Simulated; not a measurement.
**Li2InF3: what a guessed cell relaxes into**

Aim: relax a trial structure of Li2InF3 and see where it ends.

Computed with an electronic-structure code (DFT PBE, scalar-relativistic, plane waves, PAW, unless a step's input says otherwise).

## Step 1: The starting structure

Symmetry: P6/mmm, No. 191, hexagonal system. The conventional cell has a = 3.696 Å, b = 3.696 Å, c = 7.988 Å, α = 90.00°, β = 90.00°, γ = 120.00°. Around Li (site symmetry 6mm) lie 1 In at 1.94 Å and 1 F at 2.05 Å. Around In (site symmetry 6/mmm) lie 2 Li at 1.94 Å. Around F (site symmetry -6m2) lie 6 F at 2.13 Å. Around F (site symmetry 6/mmm) lie 2 Li at 2.05 Å.

As a file:

```xyz
6
Lattice="3.6963 0.0000 0.0000 -1.8481 3.2011 0.0000 0.0000 0.0000 7.9879" Properties=species:S:1:pos:R:3 pbc="T T T"
Li    0.0000    0.0000    1.9445
Li    0.0000    0.0000    6.0435
In    0.0000    0.0000    0.0000
F     0.0000    2.1340    3.9940
F     1.8481    1.0670    3.9940
F     0.0000    0.0000    3.9940
```

A structure generator made this guess: random cell by space group and Wyckoff sites (P6/mmm, No. 191). Lengths come from tabulated atomic sizes and are only a guess.

## Step 2: A first look at the guess

input.yaml

```yaml
crystal:
  lattice:
    - [3.69625626, 0.0, 0.0]
    - [-1.84812813, 3.20105182, 0.0]
    - [0.0, 0.0, 7.98793159]
  atoms:
    - { symbol: Li, position: [0.0, 0.0, 0.24342677] }
    - { symbol: Li, position: [0.0, 0.0, 0.75657323] }
    - { symbol: In, position: [0.0, 0.0, 0.0] }
    - { symbol: F, position: [0.33333333, 0.66666667, 0.5] }
    - { symbol: F, position: [0.66666667, 0.33333333, 0.5] }
    - { symbol: F, position: [0.0, 0.0, 0.5] }
basis:
  ecutwfc: 420
kpoints:
  mp_grid: { grid: [6, 6, 2] }
hamiltonian:
  xc: pbe
scf:
  occupations: { method: gaussian, width: 0.1 }
  lower_state_search: "off"
output:
  forces: true
  stress: true
  eigenvalues: true
```

The run is started by

```
dft run input.yaml --threads 1 --pin off --max-ram 2048MiB --backend cpu --events-out ev --progress --plain --runs-dir out
```

What it wrote (excerpt; [...] marks lines left out):

```text
Warning: RAYON_NUM_THREADS=1 ignored (pool sized by the plan → 1); use --threads N
[...]
Pseudopotentials: kind: paw
Pseudopotential: Li, paw, valence charge 3, recommended cutoff 420 eV (normal), Li.paw
Pseudopotential: In, paw, valence charge 13, recommended cutoff 420 eV (normal), In.paw
Pseudopotential: F, paw, valence charge 7, recommended cutoff 420 eV (normal), F.paw
Functional definition: PBE
[...]
Crystal: 6 atoms, lattice volume = 94.512 Å³
Basis set: ecut = 420 eV, 1827 PW (Γ), exchange–correlation on 50×50×108 points (8 copies of the dense FFT grid, shifted against one another)
Bands: 26, of which v1, the nominal top of the filled ones, is band 20 counted from 1 (19 counted from 0)
Symmetry: 24 space group operations
[...]
SCF converged after 8 iterations
Free energy (F): -8422.959988 eV
[...]
E sigma→0 (E₀):  -8422.943161 eV
Entropy (-TS):   -0.033655 eV (-5.609 meV/atom)
Fermi energy:    3.451726 eV
[...]
--- Forces (eV/Å), atoms counted from 1 ---
  atom   1  Li     0.00000000     0.00000000     7.29672040
  atom   2  Li     0.00000000     0.00000000    -7.29672040
  atom   3  In     0.00000000    -0.00000000     0.00000000
  atom   4  F      0.00000000    -0.00000000     0.00000000
  atom   5  F      0.00000000     0.00000000     0.00000000
  atom   6  F     -0.00000000    -0.00000000     0.00000000
[...]
--- Stress (GPa, compression-positive) ---
        8.209479       0.000000       0.000000
        0.000000       8.209479       0.000000
        0.000000       0.000000      25.521454
  P = ⅓ Tr σ = 13.9801 GPa (139.801 kbar)
--- Band table (eV; the first three rows and the last of 14) ---
[... band rows left out ...]
[...]
```

It took 2.3 s on 1 thread of Arm Neoverse V1, shared host; peak memory 0.34 GiB.

Read-out: pressure 14.0 GPa, largest force 7.30 eV/Å, gap on this mesh none (metal). A guess like this is first relaxed loosely on the coarse mesh.

## Step 3: Spin check on a coarse mesh

input.yaml, as its differences from that of step 2:

```diff
@@ -9,5 +9,5 @@
     - { symbol: In, position: [0.0, 0.0, 0.0] }
-    - { symbol: F, position: [0.33333333, 0.66666667, 0.5] }
-    - { symbol: F, position: [0.66666667, 0.33333333, 0.5] }
-    - { symbol: F, position: [0.0, 0.0, 0.5] }
+    - { symbol: F, position: [0.33333333, 0.66666667, 0.5], spin: 1.0 }
+    - { symbol: F, position: [0.66666667, 0.33333333, 0.5], spin: 1.0 }
+    - { symbol: F, position: [0.0, 0.0, 0.5], spin: 1.0 }
 basis:
@@ -25 +25,4 @@
   eigenvalues: true
+  populations: true
+magnetization:
+  spin_polarized: true
```

The run is started by

```
dft run input.yaml --threads 1 --pin off --max-ram 2048MiB --backend cpu --events-out ev --progress --plain --runs-dir out
```

What it wrote (excerpt; [...] marks lines left out):

```text
[...]
SCF converged after 17 iterations
Magnetization: 2.0983 μB (21.0491 up, 18.9509 down)
Absolute magnetization: 2.1736 μB (∫|ρ↑−ρ↓|, with the PAW one-centre terms)
Spin contamination: 0.0112 ħ² per cell (⟨S²⟩ above its minimum at these occupations)
[...]
        0.000000       0.000000      25.969182
  P = ⅓ Tr σ = 15.4736 GPa (154.736 kbar)
--- Band table (eV; the first three rows and the last of 28) ---
[...]
--- Löwdin populations: 6 sites ---
  site symbol       q [e]    m [muB]
     0     Li      2.2122     0.0007
     1     Li      2.2122     0.0007
     2     In     13.6601     0.1692
     3      F      7.2366     0.6907
     4      F      7.2366     0.6907
     5      F      7.3342     0.5526
  spilling = 0.002697 (of n_electrons = 40.000000)
```

Run time: 8.1 s. Hardware: 1 thread of Arm Neoverse V1, shared host; peak memory 0.37 GiB.

By site:

| atom | moment in the atom's sphere (μB) | Löwdin electrons |
| --- | --- | --- |
| Li1 | 0.01 | 2.21 |
| Li2 | 0.01 | 2.21 |
| In3 | 0.01 | 13.66 |
| F4 | 0.69 | 7.24 |
| F5 | 0.69 | 7.24 |
| F6 | 0.55 | 7.33 |

The same cell is solved with trial moments on F. The largest site moment that stays is 0.69 μB and the cell's total 2.10 μB. The workflow keeps spin only above 0.25 μB on a site, so spin is kept from here on.

[end of part 1 of 4]
